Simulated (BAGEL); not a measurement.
**C3H3ClS (SMILES S=C=CCCl): HF/3-21G (density fitting with qzvpp-jkfit)**

Aim: the electronic atomisation energy of C3H3ClS at HF/3-21G (density fitting with qzvpp-jkfit), from 5 runs. 

Program for the calculation: BAGEL 1.2.2.

21 further runs of the same task are left out: 1 that didn't finish, 20 set aside as unsound or not needed.

## 1. The structure to begin with

The species is C3H3ClS (8 atoms), meant as a singlet with charge 0. As SMILES, `S=C=CCCl`. The shape is that of a GFN2-xTB optimisation. This is one conformer, not always the lowest.

Bond lengths: S1–C2 1.553 Å, C2–C3 1.302 Å, C3–C4 1.488 Å, C4–Cl5 1.811 Å, C3–H6 1.081 Å, C4–H7 1.089 Å, C4–H8 1.088 Å. Angles: S1–C2–C3 177.7°, C2–C3–C4 124.1°, C3–C4–Cl5 110.4°, C2–C3–H6 118.7°, C4–C3–H6 116.9°, C3–C4–H7 111.4°, C3–C4–H8 111.8°, Cl5–C4–H7 105.7°, Cl5–C4–H8 106.3°, H7–C4–H8 110.9°.

## 2. The energy at HF/3-21G (density fitting with qzvpp-jkfit)

Contents of job.json:

```json
{ "bagel" : [

{
  "title" : "molecule",
  "basis" : "3-21g",
  "df_basis" : "qzvpp-jkfit",
  "angstrom" : true,
  "geometry" : [
    { "atom" : "S", "xyz" : [      -2.427770,      -1.164600,       1.338940 ] },
    { "atom" : "C", "xyz" : [      -1.108370,      -0.446430,       0.945130 ] },
    { "atom" : "C", "xyz" : [      -0.028500,       0.201500,       0.613300 ] },
    { "atom" : "C", "xyz" : [       0.489470,       0.303210,      -0.777660 ] },
    { "atom" : "Cl", "xyz" : [       1.863370,      -0.850820,      -1.026300 ] },
    { "atom" : "H", "xyz" : [       0.584470,       0.625690,       1.396680 ] },
    { "atom" : "H", "xyz" : [       0.896010,       1.292940,      -0.977870 ] },
    { "atom" : "H", "xyz" : [      -0.268690,       0.038510,      -1.512220 ] }
  ]
},

{ "title" : "hf" },

{ "title" : "print", "file" : "orbitals.molden", "orbitals" : true }

]}
```

Launch:

```sh
$ BAGEL_NUM_THREADS=1 BAGEL job.json > job.out
```

Standard output:

```text
* using 1 threads per process

  ===============================================================
  ===============================================================

  *** Geometry ***

  { "atom" : "S", "xyz" : [     -4.587820,     -2.200775,      2.530230 ] },
  { "atom" : "C", "xyz" : [     -2.094516,     -0.843630,      1.786037 ] },
  { "atom" : "C", "xyz" : [     -0.053857,      0.380780,      1.158969 ] },
  { "atom" : "C", "xyz" : [      0.924964,      0.572984,     -1.469564 ] },
  { "atom" : "Cl", "xyz" : [      3.521259,     -1.607817,     -1.939426 ] },
  { "atom" : "H", "xyz" : [      1.104488,      1.182383,      2.639343 ] },
  { "atom" : "H", "xyz" : [      1.693214,      2.443302,     -1.847906 ] },
  { "atom" : "H", "xyz" : [     -0.507751,      0.072773,     -2.857682 ] },

  Number of auxiliary basis functions:      535

  Since a DF basis is specified, we compute 2- and 3-index integrals:
    o Being stored without compression. Storage requirement is 0.015 GB

  Number of basis functions:       59
  Number of electrons      :       54

    * METHOD: MOLECULE                             0.23

  *** RHF ***

  === Nuclear Repulsion ===
   227.2925200914

      * DIIS with orbital gradients will be used.

  === RHF iteration (3-21g) ===
      0       -967.43492539          0.01179239           0.06
      1       -967.49489311          0.00511264           0.05
      2       -967.50340936          0.00173008           0.05
      3       -967.50501683          0.00054550           0.06
      4       -967.50520386          0.00020728           0.06
      5       -967.50525497          0.00006341           0.06
      6       -967.50526107          0.00003294           0.06
      7       -967.50526204          0.00001312           0.06
      8       -967.50526231          0.00000502           0.06
      9       -967.50526236          0.00000294           0.06
     10       -967.50526238          0.00000159           0.06
     11       -967.50526238          0.00000090           0.06
     12       -967.50526238          0.00000044           0.06
     13       -967.50526238          0.00000021           0.06
     14       -967.50526238          0.00000011           0.06
     15       -967.50526238          0.00000003           0.06
     16       -967.50526238          0.00000001           0.06
     17       -967.50526238          0.00000001           0.06
    * SCF iteration converged.

    * Permanent dipole moment:
           (    0.182083,    -0.901427,    -0.010449) a.u.

    * METHOD: HF                                   1.21

    * METHOD: PRINT                                0.01

  ===============================================================
```

Run time: 1.6 s. Hardware: 1 thread of Arm Neoverse V1, shared host; peak memory 0.1 GiB.

## 3. The C atom, same level

Contents of input.json:

```json
{ "bagel": [

{
  "title": "molecule",
  "basis": "3-21g",
  "df_basis": "qzvpp-jkfit",
  "angstrom": true,
  "geometry": [
    { "atom": "C", "xyz": [       0.000000,       0.000000,       0.000000 ] }
  ]
},

{
  "title": "uhf",
  "nopen": 2
},

{
  "title": "print",
  "file": "orbitals.molden",
  "orbitals": true
}

]}
```

Run the same way, it converges to -37.48108 Eh (log not shown).

## 4. The Cl atom

Contents of hf.json:

```json
{ "bagel" : [

{
  "title" : "molecule",
  "basis" : "3-21g",
  "df_basis" : "qzvpp-jkfit",
  "angstrom" : true,
  "geometry" : [
    { "atom" : "Cl", "xyz" : [       0.000000,       0.000000,       0.000000 ] }
  ]
},

{
  "title" : "uhf",
  "nopen" : 1
},

{
  "title" : "print",
  "file" : "orbitals.molden",
  "orbitals" : true
}

]}
```

Launch:

```sh
$ BAGEL_NUM_THREADS=1 BAGEL hf.json > hf.out
```

Standard output:

```text
* using 1 threads per process

  ===============================================================
  ===============================================================

  *** Geometry ***

  { "atom" : "Cl", "xyz" : [      0.000000,      0.000000,      0.000000 ] },

  Number of auxiliary basis functions:      128

  Since a DF basis is specified, we compute 2- and 3-index integrals:
    o Being stored without compression. Storage requirement is 0.000 GB

  Number of basis functions:       13
  Number of electrons      :       17

    * METHOD: MOLECULE                             0.02

  *** Open-shell HF ***

  === Nuclear Repulsion ===
     0.0000000000

      * DIIS with orbital gradients will be used.

  === UHF iteration (3-21g) ===
      0       -457.27445058          0.00939305           0.00
      1       -457.27633333          0.00180507           0.00
      2       -457.27647994          0.00051423           0.00
      3       -457.27650229          0.00009817           0.00
      4       -457.27650422          0.00003124           0.00
      5       -457.27650457          0.00000276           0.00
      6       -457.27650459          0.00000045           0.00
      7       -457.27650459          0.00000018           0.00
      8       -457.27650459          0.00000001           0.00
      9       -457.27650459          0.00000000           0.00
    * SCF iteration converged.

    * S^2 (UHF) is 0.7504

    * Permanent dipole moment:
           (   -0.000000,    -0.000000,    -0.000000) a.u.

    * METHOD: UHF                                  0.03

    * METHOD: PRINT                                0.00

  ===============================================================
```

It took 0.16 s on 1 thread of Arm Neoverse V1, shared host.

## 5. The H atom, same level

Contents of input.json:

```json
{ "bagel": [

{
  "title": "molecule",
  "basis": "3-21g",
  "df_basis": "qzvpp-jkfit",
  "angstrom": true,
  "geometry": [
    { "atom": "H", "xyz": [       0.000000,       0.000000,       0.000000 ] }
  ]
},

{
  "title": "uhf",
  "nopen": 1
},

{
  "title": "print",
  "file": "orbitals.molden",
  "orbitals": true
}

]}
```

Run the same way, it converges to -0.49620 Eh (log not shown).

## 6. The S atom

Contents of input.json:

```json
{ "bagel": [

{
  "title": "molecule",
  "basis": "3-21g",
  "df_basis": "qzvpp-jkfit",
  "angstrom": "true",
  "geometry": [
    { "atom": "S", "xyz": [    0.000000,    0.000000,    0.000000 ] }
  ]
},
{
  "title": "uhf",
  "nopen": 2
},
{
  "title": "print",
  "file": "orbitals.molden",
  "orbitals": "true"
}

]}
```

Run the same way, it converges to -395.55134 Eh (log not shown).

## 7. Results

At HF/3-21G (density fitting with qzvpp-jkfit):

```
                     quantity          value
       molecule: total energy  -967.50526 Eh
      molecule: dipole moment         2.34 D
        molecule: HOMO energy       -9.13 eV
        molecule: LUMO energy        1.32 eV
      molecule: HOMO–LUMO gap       10.45 eV
         C atom: total energy   -37.48108 Eh
        C atom: dipole moment         0.00 D
                 C atom: ⟨S²⟩          2.001
        Cl atom: total energy  -457.27650 Eh
       Cl atom: dipole moment         0.00 D
                Cl atom: ⟨S²⟩          0.750
         H atom: total energy    -0.49620 Eh
        H atom: dipole moment         0.00 D
                 H atom: ⟨S²⟩          0.750
         S atom: total energy  -395.55134 Eh
        S atom: dipole moment         0.00 D
                 S atom: ⟨S²⟩          2.001
electronic atomisation energy      20.288 eV
```

In words: Taking the molecule apart into free atoms costs 20.29 eV (468 kcal/mol), before zero-point energy and without spin-orbit coupling. Hartree–Fock lacks the correlation of the bonding pairs, which as a rule makes this value much too low; in minimal bases other errors can mask that. The basis has no polarisation functions, which makes bonds too weak.
